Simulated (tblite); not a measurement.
# C6H14O2Si: the cost of one run

The runs use tblite 0.8.0 and PySCF 2.14.0, with density-fitted response routines of our own; the level of theory stands in each step. All values are computed, except where a source is named. Atoms count from 0, in the outputs and in this text.

**1. Starting geometry**

23 atoms, charge 0, multiplicity 1; geometry from: force field or distance geometry start.

Bonds of the start (Å): C0–C1 1.50, C1–C2 1.53, C1–O3 1.34, O3–C4 1.38, C4–C5 1.47, C5–C6 1.49, C6–Si7 1.89, Si7–O8 1.74, O8–C4 1.35, C0–H9 1.09, C0–H10 1.12, C0–H11 1.11, C1–H12 1.11, C2–H13 1.12, C2–H14 1.11, C2–H15 1.11, C4–H16 1.14, C5–H17 1.14, C5–H18 1.11, C6–H19 1.10, C6–H20 1.12, Si7–H21 1.45, Si7–H22 1.46.

**2. Geometry optimisation with GFN2-xTB**

Job settings and geometry (Å):

```
{"job": {"kind": "relax", "xc": "GFN2-xTB", "basis": "xTB"}, "charge": 0, "multiplicity": 1}
C      2.345600    -1.121100    -1.067500
C      1.653700     0.016200    -0.369500
C      2.730100     0.677100     0.495700
O      0.605600    -0.288500     0.414600
C     -0.589200     0.347800     0.158700
C     -1.550800    -0.645300    -0.352700
C     -2.876800    -0.601900     0.317600
Si    -2.777000     1.141000     1.054100
O     -1.043500     1.144800     1.149700
H      1.812600    -1.548000    -1.913900
H      3.318200    -0.706800    -1.426700
H      2.605200    -1.925500    -0.351400
H      1.348500     0.774300    -1.115100
H      3.723800     0.292900     0.146700
H      2.695100     1.785200     0.425700
H      2.557700     0.384600     1.555000
H     -0.334200     1.023300    -0.729400
H     -1.159600    -1.714100    -0.284800
H     -1.722100    -0.443700    -1.427800
H     -3.738800    -0.656700    -0.357900
H     -2.959300    -1.297600     1.189900
H     -3.387500     1.227500     2.371300
H     -3.262200     2.161300     0.127800
```

Launch:

```
OMP_NUM_THREADS=1 python probes_run.py task.json out
```

This one command runs all jobs of the session in turn.

**Question.** How long does this first job take on 1 thread of Arm Neoverse V2, shared host, and how much memory does it need?

About 1.9 s, with a peak of 0.18 GiB.
